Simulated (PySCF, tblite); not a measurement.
**C₄H₁₁ClSeSi₂: geometry, infrared bands and NMR shifts**

Wanted: the infrared bands and NMR shifts of C₄H₁₁ClSeSi₂ (`Cl[SiH2][C@H]1CCC[Se][SiH2]1`), by calculation.

Programs: tblite 0.8.0 and PySCF 2.14.0, with density-fitted response routines of our own. Each step states its level of theory. These are calculated values for one molecule in the gas phase, unless marked as measured. Atoms are numbered from 0 throughout.

### Step 1. The molecule as given

19 atoms, charge 0, multiplicity 1; geometry from: force field or distance geometry start.

Bonds of the start (Å): Cl0–Si1 2.09, Si1–C2 1.87, C2–C3 1.56, C3–C4 1.55, C4–C5 1.54, C5–Se6 1.95, Se6–Si7 2.27, Si7–C2 1.86, Si1–H8 1.46, Si1–H9 1.48, C2–H10 1.10, C3–H11 1.11, C3–H12 1.10, C4–H13 1.11, C4–H14 1.11, C5–H15 1.11, C5–H16 1.10, Si7–H17 1.48, Si7–H18 1.47.

### Step 2. Optimising the geometry with GFN2-xTB

Job settings and geometry (Å):

```
{"job": {"kind": "relax", "xc": "GFN2-xTB", "basis": "xTB"}, "charge": 0, "multiplicity": 1}
Cl     3.413100     1.760000    -0.630000
Si     2.464300    -0.106000    -0.600400
C      0.890200    -0.015200     0.405200
C     -0.124400     0.947600    -0.276000
C     -1.410400     1.141000     0.563900
C     -2.360200    -0.066000     0.500500
Se    -1.783000    -1.507000     1.685100
Si     0.180600    -1.730300     0.563400
H      2.169500    -0.541200    -1.963200
H      3.371500    -1.087000     0.037900
H      1.129000     0.360000     1.415600
H     -0.383200     0.577800    -1.287500
H      0.353100     1.937000    -0.372400
H     -1.945600     2.016300     0.130200
H     -1.164200     1.398600     1.613500
H     -3.365500     0.257400     0.853500
H     -2.454400    -0.441200    -0.533200
H     -0.088700    -2.295200    -0.777400
H      1.098500    -2.597100     1.312000
```

Launch:

```sh
> OMP_NUM_THREADS=1 python probes_run.py task.json out
```

This one command runs all jobs of the session in turn.

The program printed:

```text
step      E/eV     max force
  0    -691.81923    1.334
  1    -691.91325    0.759
  2    -691.96026    0.348
  3    -691.96786    0.230
  4    -691.97436    0.172
  5    -691.97713    0.121
  6    -691.97995    0.139
  7    -691.98269    0.129
  8    -691.98562    0.128
  9    -691.98757    0.113
 10    -691.98878    0.084
 11    -691.98981    0.094
 12    -691.99100    0.106
 13    -691.99216    0.081
 14    -691.99303    0.063
 15    -691.99372    0.064
 16    -691.99453    0.081
 17    -691.99549    0.088
 18    -691.99627    0.062
 19    -691.99671    0.047
 20    -691.99701    0.049
 21    -691.99739    0.056
 22    -691.99789    0.068
 23    -691.99843    0.052
 24    -691.99885    0.041
 25    -691.99916    0.036
 26    -691.99943    0.038
 27    -691.99970    0.038
 28    -692.00000    0.051
 29    -692.00035    0.062
 30    -692.00074    0.060
 31    -692.00111    0.051
 32    -692.00138    0.041
 33    -692.00158    0.044
 34    -692.00179    0.046
 35    -692.00201    0.045
 36    -692.00219    0.037
 37    -692.00230    0.025
 38    -692.00239    0.022
 39    -692.00248    0.028
 40    -692.00258    0.025
 41    -692.00265    0.023
 42    -692.00271    0.021
 43    -692.00276    0.019
 44    -692.00282    0.025
 45    -692.00288    0.022
 46    -692.00294    0.018
 47    -692.00300    0.019
 48    -692.00306    0.021
 49    -692.00312    0.023
 50    -692.00318    0.014
 51    -692.00321    0.017
 52    -692.00325    0.017
 53    -692.00329    0.018
 54    -692.00334    0.018
 55    -692.00338    0.012
 56    -692.00341    0.012
 57    -692.00344    0.012
 58    -692.00347    0.012
 59    -692.00349    0.011
 60    -692.00351    0.009
```

Along the way: (not every step is listed)

```
step  energy from step 0 (eV)  largest force (eV/Å)
   0                   0.0000                1.3339
   1                  -0.0940                0.7585
   2                  -0.1410                0.3478
   3                  -0.1486                0.2303
   4                  -0.1551                0.1720
   5                  -0.1579                0.1212
   6                  -0.1607                0.1386
   7                  -0.1635                0.1286
   8                  -0.1664                0.1283
  12                  -0.1718                0.1056
  16                  -0.1753                0.0813
  20                  -0.1778                0.0493
  24                  -0.1796                0.0405
  28                  -0.1808                0.0509
  32                  -0.1822                0.0412
  36                  -0.1830                0.0366
  40                  -0.1834                0.0252
  44                  -0.1836                0.0255
  48                  -0.1838                0.0211
  52                  -0.1840                0.0168
  55                  -0.1842                0.0122
  56                  -0.1842                0.0121
  57                  -0.1842                0.0116
  58                  -0.1842                0.0124
  59                  -0.1843                0.0112
  60                  -0.1843                0.0086
```

Distances of close pairs at the start and the end, largest changes first:

```
   bond  before (Å)  after (Å)  change (Å)
Cl0–Si1       2.094      2.015      -0.078
 C2–Si7       1.863      1.904      +0.042
 Si1–C2       1.870      1.905      +0.035
 C5–Se6       1.953      1.983      +0.030
 C5–H15       1.113      1.091      -0.022
 Si1–H9       1.481      1.459      -0.022
  C2–C3       1.556      1.535      -0.021
 C4–H13       1.114      1.095      -0.019
```

The next job starts from the end point, and lists it.

### Step 3. Harmonic vibrations with GFN2-xTB

Job settings and geometry (Å):

```
{"job": {"kind": "ir", "xc": "GFN2-xTB", "basis": "xTB"}, "charge": 0, "multiplicity": 1}
Cl     3.301034     1.789302    -0.622524
Si     2.527888    -0.071704    -0.607021
C      0.884876    -0.048140     0.356404
C     -0.122887     0.915892    -0.283916
C     -1.385077     1.145642     0.549963
C     -2.382977     0.000480     0.523035
Se    -1.845186    -1.568319     1.609489
Si     0.154449    -1.795098     0.559412
H      2.293430    -0.468688    -1.992851
H      3.481914    -0.962215     0.044329
H      1.099536     0.329081     1.363403
H     -0.411303     0.545344    -1.271750
H      0.357625     1.887609    -0.431290
H     -1.897737     2.029243     0.156973
H     -1.106557     1.364237     1.584589
H     -3.339694     0.316588     0.941517
H     -2.546908    -0.360876    -0.493741
H     -0.049933    -2.399692    -0.760672
H      0.977704    -2.639433     1.415245
```

The program printed:

```text
mode    cm-1     km/mol
  1      34.6      3.34
  2      57.7      1.19
  3      89.5      1.40
  4     116.8      2.52
  5     145.7      0.48
  6     193.1      0.67
  7     250.9      1.42
  8     272.3      1.23
  9     307.8      2.55
 10     393.2     41.83
 11     427.1      5.15
 12     465.3      6.35
 13     494.7     96.96
 14     513.4     84.41
 15     530.5      1.26
 16     561.5      3.05
 17     585.0      1.20
 18     660.0    862.64
 19     665.8     24.38
 20     714.9    155.84
 21     746.4    106.21
 22     778.2    311.28
 23     811.5    208.00
 24     815.2     17.44
 25     887.3      3.61
 26     931.9     29.51
 27    1001.1      6.58
 28    1043.6     13.74
 29    1094.7     27.87
 30    1106.8    108.50
 31    1119.0     11.25
 32    1196.5     10.79
 33    1219.1     16.07
 34    1258.7     21.18
 35    1286.4      1.62
 36    1349.1      0.85
 37    1354.2      1.02
 38    1435.5      4.01
 39    1474.5      4.53
 40    1495.8      0.90
 41    2225.9    202.81
 42    2272.3    282.38
 43    2296.7     62.87
 44    2309.9    385.64
 45    2903.4     20.90
 46    2942.2     23.84
 47    2945.1     41.10
 48    2954.9      7.24
 49    2962.8     39.08
 50    2969.5     45.81
 51    2974.5     22.69
```

The strongest bands and the atoms that carry them (share of the mass-weighted mode):

```
cm⁻¹  km/mol                        atoms
 660   862.6  H17 44 %, H18 27 %, H8 11 %
 715   155.8   H8 40 %, H9 32 %, H17 12 %
 778   311.3             H8 43 %, H9 42 %
 812   208.0  C2 45 %, Si1 11 %, H10 11 %
1107   108.5            H10 66 %, C2 18 %
2226   202.8                     H17 95 %
2272   282.4             H8 75 %, H9 18 %
2310   385.6            H18 84 %, H9 12 %
```

### Step 4. Shielding tensors: PBE0/pcSseg-1

Same as in step 3 but for these lines:

```diff
@@ -1,2 +1,2 @@
-{"job": {"kind": "ir", "xc": "GFN2-xTB", "basis": "xTB"}, "charge": 0, "multiplicity": 1}
+{"job": {"kind": "nmr", "xc": "PBE0", "basis": "pcSseg-1"}, "charge": 0, "multiplicity": 1}
 Cl     3.301034     1.789302    -0.622524
```

Method: GIAO PBE0/pcSseg-1 NMR shielding, non-relativistic, gas phase.

The program printed:

```text
coarse grid: 74384 points
cycle   1  E = -3598.6305007971  dE = -2.637e-01  |g| = 7.518e-01  |ddm| = 4.151e+00
cycle   2  E = -3598.6250732608  dE =  5.428e-03  |g| = 5.557e-01  |ddm| = 8.899e-01
cycle   3  E = -3598.6747893111  dE = -4.972e-02  |g| = 1.706e-01  |ddm| = 6.325e-01
cycle   4  E = -3598.6821682225  dE = -7.379e-03  |g| = 4.158e-02  |ddm| = 2.141e-01
cycle   5  E = -3598.6825989927  dE = -4.308e-04  |g| = 1.105e-02  |ddm| = 5.592e-02
cycle   6  E = -3598.6826280246  dE = -2.903e-05  |g| = 1.956e-03  |ddm| = 1.314e-02
cycle   7  E = -3598.6826286018  dE = -5.772e-07  |g| = 7.094e-04  |ddm| = 2.405e-03
final grid: 152600 points
cycle   8  E = -3598.6826385565  dE = -9.450e-08  |g| = 9.611e-04  |ddm| = 4.217e-03
cycle   9  E = -3598.6826383250  dE =  2.315e-07  |g| = 1.375e-03  |ddm| = 2.430e-03
cycle  10  E = -3598.6826387883  dE = -4.633e-07  |g| = 8.521e-05  |ddm| = 1.356e-03
cycle  11  E = -3598.6826387901  dE = -1.818e-09  |g| = 1.351e-05  |ddm| = 1.020e-04
cycle  12  E = -3598.6826387902  dE = -4.093e-11  |g| = 5.418e-06  |ddm| = 2.428e-05
converged SCF energy = -3598.6826387902

GIAO shielding tensors (ppm)
atom      isotropic    diamagn.    paramagn.     s11        s22        s33       span
  0 Cl    1021.965    1148.029    -126.064    956.147   1029.981   1079.768    123.621
  1 Si     363.940     877.749    -513.809    309.091    375.902    406.827     97.736
  2 C      169.248     258.047     -88.798    155.827    166.721    185.198     29.371
  3 C      157.631     248.920     -91.289    144.634    159.133    169.127     24.492
  4 C      150.640     246.167     -95.527    139.156    151.073    161.691     22.535
  5 C      157.123     247.101     -89.979    143.608    156.290    171.469     27.861
  6 Se    1974.882    3000.553   -1025.671   1481.663   1982.027   2460.955    979.292
  7 Si     386.963     878.816    -491.853    347.505    393.016    420.368     72.863
  8 H       26.817      28.211      -1.394     22.095     26.439     31.916      9.821
  9 H       26.652      27.633      -0.980     21.714     26.239     32.004     10.290
 10 H       31.076      32.848      -1.772     27.251     30.741     35.235      7.984
 11 H       30.424      32.920      -2.496     26.563     29.818     34.891      8.328
 12 H       29.175      32.379      -3.203     21.536     30.331     35.659     14.122
 13 H       29.413      29.901      -0.488     23.285     28.308     36.645     13.360
 14 H       30.023      30.865      -0.842     26.706     29.105     34.259      7.554
 15 H       29.089      28.876       0.212     22.030     27.620     37.617     15.586
 16 H       29.016      29.934      -0.918     23.634     27.356     36.059     12.425
 17 H       26.696      28.581      -1.885     21.641     26.055     32.392     10.751
 18 H       27.010      28.371      -1.361     22.600     25.185     33.244     10.643
```

It took 2.1 min on 1 thread of Arm Neoverse N1, shared host; peak memory 1.1 GiB.

The references, computed at this level on geometries of the same kind, shield at (ppm): 1H TMS 31.72, 13C TMS 186.9, 29Si TMS 349.2, 77Se Me2Se 1758, 35Cl HCl 950. Their shielding less the atom's gives the shift. The references are single molecules in the gas phase.

```
atoms                                                  environment  σ (ppm)  δ (ppm)
   C4                                            sp3 CH2 in a ring    150.6     36.3
   C5                                         sp3 CH2 bonded to Se    157.1     29.8
   C3                                            sp3 CH2 in a ring    157.6     29.3
   C2                                        sp3 CH bonded to 2 Si    169.2     17.7
   H9                        hydrogen on a silicon bonded to C, Cl    26.65     5.06
  H17  hydrogen on a silicon bonded to C, Se, in a 6-membered ring    26.70     5.02
   H8                        hydrogen on a silicon bonded to C, Cl    26.82     4.90
  H18  hydrogen on a silicon bonded to C, Se, in a 6-membered ring    27.01     4.71
  H16                          hydrogen on an sp3 CH2 bonded to Se    29.02     2.70
  H15                          hydrogen on an sp3 CH2 bonded to Se    29.09     2.63
  H12                             hydrogen on an sp3 CH2 in a ring    29.18     2.54
  H13                             hydrogen on an sp3 CH2 in a ring    29.41     2.30
  H14                             hydrogen on an sp3 CH2 in a ring    30.02     1.69
  H11                             hydrogen on an sp3 CH2 in a ring    30.42     1.29
  H10                         hydrogen on an sp3 CH bonded to 2 Si    31.08     0.64
  Cl0                                        chlorine bonded to Si     1022      -72
  Si1                                 silicon bonded to C, Cl, 2 H    363.9    -14.8
  Si7           silicon bonded to C, Se, 2 H, in a 6-membered ring    387.0    -37.8
  Se6               selenium bonded to C, Si, in a 6-membered ring     1975     -217
```

Charges from the same density, by scheme (e):

```
atoms  Mulliken    IAO  Hirshfeld  ESP fit
  Cl0     -0.32  -0.31      -0.12    -0.18
  Si1      0.71   0.79       0.34     0.28
   C2     -0.82  -0.66      -0.20    -0.27
   C3     -0.22  -0.25      -0.07    -0.14
   C4     -0.17  -0.25      -0.07     0.08
   C5     -0.29  -0.35      -0.08    -0.46
  Se6     -0.36  -0.12      -0.06    -0.18
  Si7      0.66   0.61       0.28     0.20
```

Mayer bond orders: Cl0–Si1 0.97, Si1–C2 0.89, C2–C3 1.00, C3–C4 1.05, C4–C5 1.01, C5–Se6 1.02, Se6–Si7 0.97, Si7–C2 0.87.

Ring of atoms C2, C3, C4, C5, Se6, Si7: NICS(0) -2.0, NICS(1) -1.6, NICS(1)zz 6.2 ppm (means of both faces).

The fields below are evaluated on a grid from the run's orbitals.

Frontier orbitals at PBE0/pcSseg-1, with the share of their density that lies nearest to each atom:

```
orbital  energy (eV)                                                      lies on
   HOMO        -6.52                                                     Se6 78 %
   LUMO        -0.38  Se6 15 %; Si1, Si7 about 13 % each; H9, H17 about 10 % each
```

ELF in a plane through or near 8 of the atoms.

Ten even steps from '0' (0.00) to '9' (1.00):
```
0000000000000000000000000000
0000000000000000000000000000
0000000000000000011100000000
0000000001465200256663000000
0000000002788523578986300000
0000000002686226777887300000
0000153000232718722475200000
0003899610241707633541000000
0006999943589842258755520000
0002798113964720153179992000
0000140771975955589689992000
0000146112536519526414630000
0013687873017966689830000000
0025871386029981399991000000
0014787887109980089970000000
0002478875102820026510000000
0000123332000000000000000000
0000000000000000000000000000
0000000000000000000000000000
0000000000000000000000000000
```
The map spans 12.2 Å across and 10.8 Å up, centred on the molecule. Atoms in the plane (x, y in Å): Si1 (-2.6, -0.2), C3 (0.1, -1.0), C4 (1.6, -0.9), C5 (2.4, 0.2), Si7 (-0.2, 1.8), H12 (-0.3, -2.0), H13 (2.1, -1.9), H15 (3.4, 0.0).

log10 of the density (e/Å³) in the same plane.

Ten even steps from ' ' (-4.0) to '@' (1.7):
```
                                                        
                    ....................                
                ..::::::--::::::::------::::..          
              ..::----======----==========--::..        
            ....::--==++++++++++++++++++++==--::        
        ..::::::--==++******++++********++==--::..      
    ..::::--------==++**##@@##****######**++==::..      
  ..::--==++++++====++**##%%********##****++==::..      
  ..::--==******++++++********++++********++++--::..    
  ..::--==****####****####**++++++**##%%####**==--..    
  ..::--==++**@@@@##**######******######******==--..    
  ..::--==++**************########%%##**++++==--::      
  ..--==++**####**++++++**####****####**++----::        
  ::--==++####%%##++==++**##**++++**##**++--::          
  ..--==++**####**++====++++++====++++====::..          
  ..::--==++****++====----==------------::..            
    ..::--========--::::::::..............              
      ....::::::::::..                                  
                                                        
                                                        
```
The map spans 12.2 Å across and 10.8 Å up, centred on the molecule. Atoms in the plane (x, y in Å): Si1 (-2.6, -0.2), C3 (0.1, -1.0), C4 (1.6, -0.9), C5 (2.4, 0.2), Si7 (-0.2, 1.8), H12 (-0.3, -2.0), H13 (2.1, -1.9), H15 (3.4, 0.0).

On the surface of density 0.002 e/bohr³ the electrostatic potential runs from -0.87 V near Se6 to 1.20 V near H9.

### Step 5. Outcome

```
                                 quantity                                                                 value
strongest single infrared mode (GFN2-xTB)                                                  660 cm⁻¹, 863 km/mol
             zero-point energy (GFN2-xTB)                                                         85.3 kcal/mol
   13C shifts against TMS (PBE0/pcSseg-1)                                            36.3, 29.8, 29.3, 17.7 ppm
    1H shifts against TMS (PBE0/pcSseg-1)  5.06, 5.02, 4.90, 4.71, 2.70, 2.63, 2.54, 2.30, 1.69, 1.29, 0.64 ppm
  35Cl shifts against HCl (PBE0/pcSseg-1)                                                               -72 ppm
  29Si shifts against TMS (PBE0/pcSseg-1)                                                      -14.8, -37.8 ppm
77Se shifts against Me2Se (PBE0/pcSseg-1)                                                              -217 ppm
    surface potential, least and greatest                                                    -0.87 V and 1.20 V
```

In words: Relaxing lowered the energy by 0.184 eV in 60 steps; the close pair that moved most is Cl0–Si1, from 2.094 to 2.015 Å. All 51 modes are real, so the xTB geometry is a minimum. The strongest single mode, at 660 cm⁻¹, moves mainly H17 and H18. Unscaled tight-binding wavenumbers are off by several per cent, some by more. Its intensities can rank the bands wrongly. At PBE0/pcSseg-1: The widest tensor belongs to Se6: span 979 ppm, with a paramagnetic part of -1026 ppm. By nearest atom (PBE0/pcSseg-1), the HOMO sits on Se6 78 % and the LUMO on Se6 15 %; Si1, Si7 about 13 % each. Spin-orbit coupling is left out, which matters for shieldings and couplings at and beside the heavy atoms.
